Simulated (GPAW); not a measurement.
WAu:

```
CELL_PARAMETERS angstrom
0.00000 2.74798 2.74798
2.74798 0.00000 2.74798
2.74798 2.74798 0.00000
ATOMIC_POSITIONS crystal
W 0.00000 0.00000 0.00000
Au 0.75000 0.75000 0.75000
```

The cell was built by a generator and needn't be a form met in nature.

- Program: GPAW 26.7.0
- Task: relaxation of cell and atoms
- Functional: revPBE
- Dispersion: D3(BJ)
- Potentials or basis: the program's PAW data sets (release 1.2.1) made for this functional
- Cutoff: 600 eV
- Basis: pw
- k mesh: 8 × 8 × 8
- Occupations: fermi-dirac, width 0.05 eV
- Spin: no spin polarisation

At the start: pressure 27.5 GPa; volume 20.75 Å³/atom.

How do energy, volume and symmetry change on relaxing?

Over 4 steps the energy falls by 232.4 meV/atom and the volume is 23.83 Å³/atom (+14.8 %); space group F-43m (No. 216, to 0.05 Å).

The path:
| step | energy change (eV) | largest force (eV/Å) | pressure (GPa) | volume (Å³) |
| --- | --- | --- | --- | --- |
| 1 | 0.0000 | 0.0000 | 27.50 | 41.50 |
| 2 | -0.3768 | 0.0000 | 10.34 | 44.79 |
| 3 | -0.4624 | 0.0000 | 1.56 | 47.19 |
| 4 | -0.4648 | 0.0000 | 0.13 | 47.66 |

Final structure:
```yaml
crystal:
  lattice:
    - [0.00000, 2.87767, 2.87767]
    - [2.87767, 0.00000, 2.87767]
    - [2.87767, 2.87767, 0.00000]
  atoms:
    - { symbol: W, position: [0.00000, 0.00000, 0.00000] }
    - { symbol: Au, position: [0.75000, 0.75000, 0.75000] }
```

Caveat: with this Au data set, volumes or pressures lay over 1.5 % or 2 GPa off other programs in two to four cells of ten; the real-space grid changes only in steps as the cell moves; pairwise dispersion overbinds metals, which lowers pressure and volume.

Time and hardware: the revPBE+D3(BJ) cell relaxation behind this (2 atoms in its input) needed 1.7 min of wall time on one thread of Arm Neoverse V1. The host was shared with other jobs, which can slow a run.
